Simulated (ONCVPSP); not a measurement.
**Pseudopotential generation for cobalt: ONCV, PBEsol**

Do these settings give a usable potential? It is generated, then checked for transferability, scattering, ghosts and hardness.

The numbers are computed with ONCVPSP 4.0.1.1 (patched build) (PBEsol, scalar-relativistic, spin-unpolarised reference atom).

## (1) Starting point

The settings as typed:

```json
{
  "element": "cobalt (Co, Z = 27)",
  "type": "optimised norm-conserving Vanderbilt (ONCV)",
  "frozen core": "[Ne]",
  "valence charge": "17",
  "reference configuration": "3s2 3p6 3d7.5 4s1.5",
  "partial waves": "3s+4s: rc 1.35 bohr, ncon 4, nbas 8, qcut 5.3 1/bohr, 2 projectors; 3p: rc 1.15 bohr, ncon 4, nbas 8, qcut 8.3 1/bohr, 1 projector; 3d: rc 1.55 bohr, ncon 5, nbas 10, qcut 6.7 1/bohr, 1 projector",
  "local potential": "polynomial inside 1.10 bohr (lpopt 5, dvloc0 6 Ha)",
  "core correction": "Teter function, fcfact 1.5, rcfact 1.4"
}
```

The nodes and maxima of the atom's own shells, from an earlier all-electron run, set the scale for the radii.

All-electron outer shells of the reference configuration (PBEsol, scalar-relativistic, ld1.x):

```
shell  level (eV)  outermost node (bohr)  outermost maximum (bohr)
   2p     -766.58                      –                      0.17
   3s      -99.54                   0.31                      0.67
   3p      -62.99                   0.28                      0.68
   3d       -6.07                      –                      0.67
   4s       -4.90                   0.96                      2.38
   4p       -0.99                   1.06                      3.42
```

## (2) The generation run

Input file Co.dat:

```
# ATOM AND REFERENCE CONFIGURATION
# atsym  z   nc   nv     iexc    psfile
  Co 27.00    3    4  -116133      upf
#
#   n    l    f
    1    0    2.00
    2    0    2.00
    2    1    6.00
    3    0    2.00
    3    1    6.00
    3    2    7.50
    4    0    1.50
#
# PSEUDOPOTENTIAL AND OPTIMIZATION
# lmax
    2
#
#   l,   rc,      ep,       ncon, nbas, qcut
    0    1.35    0.00    4    8    5.30
    1    1.15    0.00    4    8    8.30
    2    1.55    0.00    5   10    6.70
#
# LOCAL POTENTIAL
# lloc, lpopt,  rc(5),   dvloc0
    4    5    1.10    6.00
#
# VANDERBILT-KLEINMAN-BYLANDER PROJECTORs
# l, nproj, debl
    0    2    3.40
    1    1    3.20
    2    1    1.00
#
# MODEL CORE CHARGE
# icmod, fcfact, rcfact
    3    1.50    1.40
#
# LOG DERIVATIVE ANALYSIS
# epsh1, epsh2, depsh
   -5.00    5.00    0.04
#
# OUTPUT GRID
# rlmax, drl
    6.00    0.01
#
# TEST CONFIGURATIONS
# ncnf
    4
# nvcnf
#   n    l    f
    4
    3    0    2.00
    3    1    6.00
    3    2    7.00
    4    0    2.00
#
    4
    3    0    2.00
    3    1    6.00
    3    2    7.00
    4    0    1.00
#
    4
    3    0    2.00
    3    1    6.00
    3    2    7.00
    4    0    0.00
#
    5
    3    0    2.00
    3    1    6.00
    3    2    6.00
    4    0    2.00
    4    1    1.00
#
```

Started as:

```console
oncvpsp.x < Co.dat > Co.out
```

Output in Co.out (without the consistency checks and plot data):

```text
ONCVPSP  (Optimized Norm-Conservinng Vanderbilt PSeudopotential)
scalar-relativistic version 4.0.1.1, modified

#   n    l    f        energy (Ha)
    1    0    2.00    -2.7866909E+02
    2    0    2.00    -3.2896931E+01
    2    1    6.00    -2.8171345E+01
    3    0    2.00    -3.6581896E+00
    3    1    6.00    -2.3148988E+00
    3    2    7.50    -2.2307412E-01
    4    0    1.50    -1.8026508E-01

Reference configufation results
  iterations    33
  all-electron total energy (Ha)   -1.39193744D+03

Begin loop to  construct optimized pseudo wave functions
and semi-local pseudopoentials for all angular momenta

Calculating optimized projector #   1

 for l=   0

    Fraction of norm inside rc  0.957244
    Optimizing pswf for qcut=   5.30 a_B^-1,  ecut=  14.03 Ha
    Residual kinetic energy error=  4.25D-04 Ha

    Energy error per electron        Cutoff
         Ha          eV             Ha
         0.01000     0.27211       10.17
         0.00100     0.02721       13.20
         0.00010     0.00272       24.07
         0.00001     0.00027       91.14

Calculating optimized projector #   2

 for l=   0

    Fraction of norm inside rc  0.041490
    Optimizing pswf for qcut=   5.30 a_B^-1,  ecut=  14.03 Ha
    Residual kinetic energy error=  3.00D-04 Ha

    Energy error per electron        Cutoff
         Ha          eV             Ha
         0.01000     0.27211        7.33
         0.00100     0.02721       10.69
         0.00010     0.00272       38.78
         0.00001     0.00027      117.70

Calculating optimized projector #   1

 for l=   1

    Fraction of norm inside rc  0.847136
    Optimizing pswf for qcut=   8.30 a_B^-1,  ecut=  34.46 Ha
    Residual kinetic energy error=  7.06D-04 Ha

    Energy error per electron        Cutoff
         Ha          eV             Ha
         0.01000     0.27211       26.81
         0.00100     0.02721       33.42
         0.00010     0.00272       88.92
         0.00001     0.00027      153.22

Calculating optimized projector #   1

 for l=   2

    Fraction of norm inside rc  0.798541
    Optimizing pswf for qcut=   6.70 a_B^-1,  ecut=  22.41 Ha
    Residual kinetic energy error=  5.38D-02 Ha

    Energy error per electron        Cutoff
         Ha          eV             Ha
         0.01000     0.27211       80.76
         0.00100     0.02721      151.70
         0.00010     0.00272      167.32
         0.00001     0.00027      201.56

Construct Vanderbilt / Kleinmman-Bylander projectors

B matrix Hermiticity error, ll=   0
   1   2    3.3008E-04

  Orthonormal projector coefficients  2.8399E+00 -1.7609E+00

Model core correction analysis
  based on d2Exc/dn_idn_j

d2excae - all-electron derivatives

   -4.207128D-02   -3.907804D-02   -2.753814D-02   -1.764279D-03
   -3.907824D-02   -3.746591D-02   -2.722357D-02   -2.156740D-03
   -2.753855D-02   -2.722381D-02   -2.479715D-02   -7.604180D-03
   -1.764212D-03   -2.156555D-03   -7.601429D-03   -3.423498D-02

d2excps - pseudofunction derivatives with no core correction

   -5.584599D-02   -4.348426D-02   -2.431368D-02   -2.804833D-03
   -4.348495D-02   -4.114191D-02   -2.665043D-02   -2.453043D-03
   -2.431369D-02   -2.665059D-02   -2.669971D-02   -7.249311D-03
   -2.805707D-03   -2.452887D-03   -7.246550D-03   -3.428720D-02

rms 2nd derivative error    4.106099E-03

rmatch, rhocmatch    0.4087   39.6145

Teter function model core charge with specified parameters

d2excps - pseudofunction derivatives with core correction

   -4.721915D-02   -4.066456D-02   -2.386316D-02   -2.275886D-03
   -4.066477D-02   -3.938440D-02   -2.630884D-02   -2.299103D-03
   -2.386331D-02   -2.630896D-02   -2.664812D-02   -7.225259D-03
   -2.275857D-03   -2.298929D-03   -7.222498D-03   -3.425431D-02

rms 2nd derivative error    2.064273E-03

Pseudoatom total energy -140.190130

Diagnostic tests using Vanderbilt-Kleinman-Bylander pseudopotentials
  1 or more projectors used as specified by nproj input data

   l    rcore       rmatch      e in        delta e   norm test  slope test

   0   1.3521540   1.3932083  -3.6581896   0.0000053   1.0002268   1.0002096
   0   1.3521540   1.3932083  -0.1802651   0.0000040   1.0000351   1.0000284

   1   1.1504842   1.1854154  -2.3148988  -0.0000157   0.9999914   1.0000101

   2   1.5515998   1.5987097  -0.2230741  -0.0000015   0.9999983   1.0000067

 Testing for bound ghosts
   n   l    E NL Schr. Eq   E Basis Diag.   E Cutoff

   1   0       -3.658184       -3.658182    144.56
   2   0       -0.180261       -0.049542    144.56

   2   1       -2.314914       -2.314780    168.54

   3   2       -0.223076       -0.220597    184.19

 Testing for highly-localized positive-energy ghosts
       l    <radius>/rc     E Basis Diag.   E Cutoff

Test configuration 0

   n   l     f        eae           eps        diff
   1   0  2.0000 -278.66909452
   2   0  2.0000  -32.89693092
   2   1  6.0000  -28.17134545
   3   0  2.0000   -3.65818957   -3.65818431    5.26D-06
   3   1  6.0000   -2.31489876   -2.31491443   -1.57D-05
   3   2  7.5000   -0.22307412   -0.22307563   -1.52D-06
   4   0  1.5000   -0.18026508   -0.18026112    3.96D-06

    Total energies and differences
      AE_ref= -1.39193744D+03  AE_tst= -1.39193744D+03  dif=  0.00D+00
      PS_ref= -1.40190130D+02  PS_tst= -1.40190130D+02  dif=  0.00D+00
      PSP excitation error=  0.00D+00

Test configuration 1

   n   l     f        eae           eps        diff
   1   0  2.0000 -278.76397181
   2   0  2.0000  -33.00363803
   2   1  6.0000  -28.27691133
   3   0  2.0000   -3.75348965   -3.75340633    8.33D-05
   3   1  6.0000   -2.40746673   -2.40827233   -8.06D-04
   3   2  7.0000   -0.30244096   -0.30136761    1.07D-03
   4   0  2.0000   -0.20173199   -0.20209190   -3.60D-04

    Total energies and differences
      AE_ref= -1.39193744D+03  AE_tst= -1.39190198D+03  dif=  3.55D-02
      PS_ref= -1.40190130D+02  PS_tst= -1.40154979D+02  dif=  3.52D-02
      PSP excitation error=  3.09D-04

Test configuration 2

   n   l     f        eae           eps        diff
   1   0  2.0000 -279.09026526
   2   0  2.0000  -33.32272460
   2   1  6.0000  -28.59660549
   3   0  2.0000   -4.07783580   -4.07953490   -1.70D-03
   3   1  6.0000   -2.73232393   -2.73404003   -1.72D-03
   3   2  7.0000   -0.62431928   -0.62426923    5.00D-05
   4   0  1.0000   -0.46887389   -0.46924698   -3.73D-04

    Total energies and differences
      AE_ref= -1.39193744D+03  AE_tst= -1.39156955D+03  dif=  3.68D-01
      PS_ref= -1.40190130D+02  PS_tst= -1.39822136D+02  dif=  3.68D-01
      PSP excitation error= -1.03D-04

Test configuration 3

   n   l     f        eae           eps        diff
   1   0  2.0000 -279.46978424
   2   0  2.0000  -33.69111342
   2   1  6.0000  -28.96592460
   3   0  2.0000   -4.45274465   -4.45798916   -5.24D-03
   3   1  6.0000   -3.10755214   -3.11132018   -3.77D-03
   3   2  7.0000   -0.99352301   -0.99531075   -1.79D-03

    Total energies and differences
      AE_ref= -1.39193744D+03  AE_tst= -1.39095592D+03  dif=  9.82D-01
      PS_ref= -1.40190130D+02  PS_tst= -1.39208108D+02  dif=  9.82D-01
      PSP excitation error= -5.02D-04

Test configuration 4

   n   l     f        eae           eps        diff
   1   0  2.0000 -279.06374479
   2   0  2.0000  -33.33132508
   2   1  6.0000  -28.60191768
   3   0  2.0000   -4.04516874   -4.04394601    1.22D-03
   3   1  6.0000   -2.69214257   -2.69302644   -8.84D-04
   3   2  6.0000   -0.55795656   -0.55009613    7.86D-03
   4   0  2.0000   -0.28646570   -0.28857417   -2.11D-03
   4   1  1.0000   -0.09625352   -0.09528682    9.67D-04

    Total energies and differences
      AE_ref= -1.39193744D+03  AE_tst= -1.39154583D+03  dif=  3.92D-01
      PS_ref= -1.40190130D+02  PS_tst= -1.39801422D+02  dif=  3.89D-01
      PSP excitation error=  2.90D-03
```

Wall time 3.5 s (1 thread of Intel Xeon Platinum 8488C, shared host).

All-electron and pseudo partial waves u(r) = r·R(r), from the program's wave files:

| r (bohr) | 3p AE | 3p PS |
| --- | --- | --- |
| 0.078 | -0.4683 | 0.0413 |
| 0.155 | -0.6057 | 0.1568 |
| 0.232 | -0.3026 | 0.3301 |
| 0.310 | 0.1548 | 0.5380 |
| 0.388 | 0.5760 | 0.7477 |
| 0.465 | 0.8848 | 0.9300 |
| 0.542 | 1.0774 | 1.0687 |
| 0.620 | 1.1711 | 1.1543 |
| 0.698 | 1.1877 | 1.1815 |
| 0.775 | 1.1529 | 1.1564 |
| 0.852 | 1.0861 | 1.0921 |
| 0.930 | 1.0002 | 1.0037 |
| 1.008 | 0.9064 | 0.9073 |
| 1.085 | 0.8126 | 0.8126 |
| 1.162 | 0.7218 | 0.7218 |
| 1.240 | 0.6356 | 0.6356 |
| 1.318 | 0.5564 | 0.5564 |
| 1.395 | 0.4856 | 0.4856 |
| 1.472 | 0.4223 | 0.4223 |
| 1.550 | 0.3653 | 0.3653 |
| 1.628 | 0.3153 | 0.3153 |
| 1.705 | 0.2720 | 0.2720 |
| 1.782 | 0.2343 | 0.2343 |
| 1.860 | 0.2011 | 0.2011 |
| 1.938 | 0.1723 | 0.1723 |
| 2.015 | 0.1479 | 0.1479 |

Densities times 4π (e/bohr³); a dash where the program caps the true core:

| r (bohr) | pseudo valence | true core | model core |
| --- | --- | --- | --- |
| 0.078 | 18.89 | – | 56.02 |
| 0.232 | 28.27 | – | 35.04 |
| 0.388 | 38.31 | 55.34 | 12.9 |
| 0.542 | 41.44 | 4.508 | 2.517 |
| 0.698 | 35.6 | 0.3339 | 0.1685 |
| 0.852 | 24.95 | 0.02511 | 4.719e-05 |
| 1.008 | 14.68 | 0.00185 | 0.0008373 |
| 1.162 | 7.038 | 0.0001436 | 6.122e-06 |
| 1.318 | 3.364 | 1.099e-05 | 3.337e-05 |
| 1.472 | 1.908 | 8.807e-07 | 2.135e-06 |
| 1.628 | 1.166 | 1e-07 | 2.583e-06 |
| 1.782 | 0.7629 | 0 | 0 |
| 1.938 | 0.5244 | 0 | 0 |

## (3) Transferability, from the output's test configurations

Energies count from the reference configuration 3s2 3p6 3d7.5 4s1.5; the error is all-electron less pseudo.

```tsv
valence configuration	charge	ΔE all-electron (eV)	error AE − PS (meV)
3s2 3p6 3d7 4s2	0	0.965	+8.4
3s2 3p6 3d7 4s1	+1	10.011	-2.8
3s2 3p6 3d7 4s0	+2	26.709	-14
3s2 3p6 3d6 4s2 4p1	0	10.656	+79
```

## (4) Logarithmic derivatives

Taken from the files of the generation run. The phase is arctan(r·R′/R) of the radial function R, unwrapped, with energies in Ha. A pole is an energy at which the radial function vanishes at the test radius. The pseudo phase is shifted by a multiple of π to meet the all-electron one at the reference energy. Levels narrower than the energy grid can be missing from the poles. The last column is the largest difference on the grid between −0.5 and +0.5 Ha.

| channel | radius (bohr) | reference (Ha) | poles AE | poles PS | window around the reference with phases within 0.05 rad (Ha) | largest difference near zero (rad) |
| --- | --- | --- | --- | --- | --- | --- |
| s | 1.37 | -0.18 | -3.18 | -3.18 | the whole range | 0.000 |
| p | 1.16 | -2.31 | -0.88 | -0.85 | below 2.6 | 0.010 |
| d | 1.57 | -0.22 | 0.28 | 0.31 | below 0.9 | 0.016 |

Phases (rad) along the scan:

| E (Ha) | d AE | d PS | s AE | s PS |
| --- | --- | --- | --- | --- |
| -4.96 | 1.321 | 1.323 | 0.925 | 0.924 |
| -4.48 | 1.305 | 1.307 | 0.445 | 0.444 |
| -4.00 | 1.285 | 1.288 | -0.852 | -0.852 |
| -3.52 | 1.260 | 1.264 | -1.424 | -1.424 |
| -3.04 | 1.228 | 1.233 | -1.612 | -1.612 |
| -2.56 | 1.183 | 1.190 | -1.712 | -1.712 |
| -2.08 | 1.115 | 1.126 | -1.785 | -1.785 |
| -1.60 | 0.998 | 1.014 | -1.851 | -1.851 |
| -1.12 | 0.732 | 0.760 | -1.920 | -1.920 |
| -0.64 | -0.146 | -0.115 | -2.002 | -2.002 |
| -0.16 | -1.231 | -1.230 | -2.111 | -2.111 |
| 0.32 | -1.593 | -1.577 | -2.267 | -2.267 |
| 0.80 | -1.785 | -1.742 | -2.508 | -2.509 |
| 1.28 | -1.966 | -1.870 | -2.881 | -2.884 |
| 1.76 | -2.232 | -2.011 | -3.359 | -3.365 |
| 2.24 | -2.742 | -2.207 | -3.777 | -3.785 |
| 2.72 | -3.519 | -2.526 | -4.056 | -4.064 |
| 3.20 | -4.042 | -3.041 | -4.231 | -4.240 |
| 3.68 | -4.294 | -3.607 | -4.347 | -4.355 |
| 4.16 | -4.430 | -3.987 | -4.427 | -4.436 |
| 4.64 | -4.515 | -4.204 | -4.486 | -4.495 |

## (5) Plane-wave cutoff and ghosts

From the same output: the cutoffs (Ha) at which the residual kinetic energy of the hardest occupied pseudo-wave falls to 1 and 0.1 mHa per electron are 152 Ha and 167 Ha.

The program's own ghost test: no bound ghost flagged; no localised positive-energy state flagged.

Cutoff (Ha) at which the first wave of each channel reaches a given error (Ha per electron):

| error | s | p | d |
| --- | --- | --- | --- |
| 1.0e-02 | 10.2 | 26.8 | 80.8 |
| 3.2e-03 | 11.6 | 30.1 | 138.2 |
| 1.0e-03 | 13.2 | 33.4 | 151.7 |
| 3.2e-04 | 14.8 | 46.5 | 160.5 |
| 1.0e-04 | 24.1 | 88.9 | 167.3 |
| 3.2e-05 | 57.9 | 139.7 | 176.4 |
| 1.0e-05 | 91.1 | 153.2 | 201.6 |

## (6) Summary of results

```
                                                quantity                             value
  cutoffs for 1 and 0.1 mHa per electron, occupied waves                 152 Ha and 167 Ha
                                            bound ghosts                        none found
                                          GHOST(+) flags                none at low energy
                            largest test error (AE − PS)  +79 meV, for 3s2 3p6 3d6 4s2 4p1
largest phase difference near zero energy, channels read                         0.016 rad
 rms error of d²Exc/dn², without and with the model core                 4.11 and 2.06 mHa
```

**Reading.** By total energies transferability is fair: the largest error is 79 meV on 10.7 eV, for 3s2 3p6 3d6 4s2 4p1. It counts as very hard, with 152 Ha needed at the looser tolerance. At the looser tolerance the 3d wave is the slowest; 3p needs 33 Ha. It is free of bound ghosts as far as tested. Near zero energy the phases of the channels with partial waves agree within 0.016 rad. These are tests on the free atom; a crystal test is still owed.
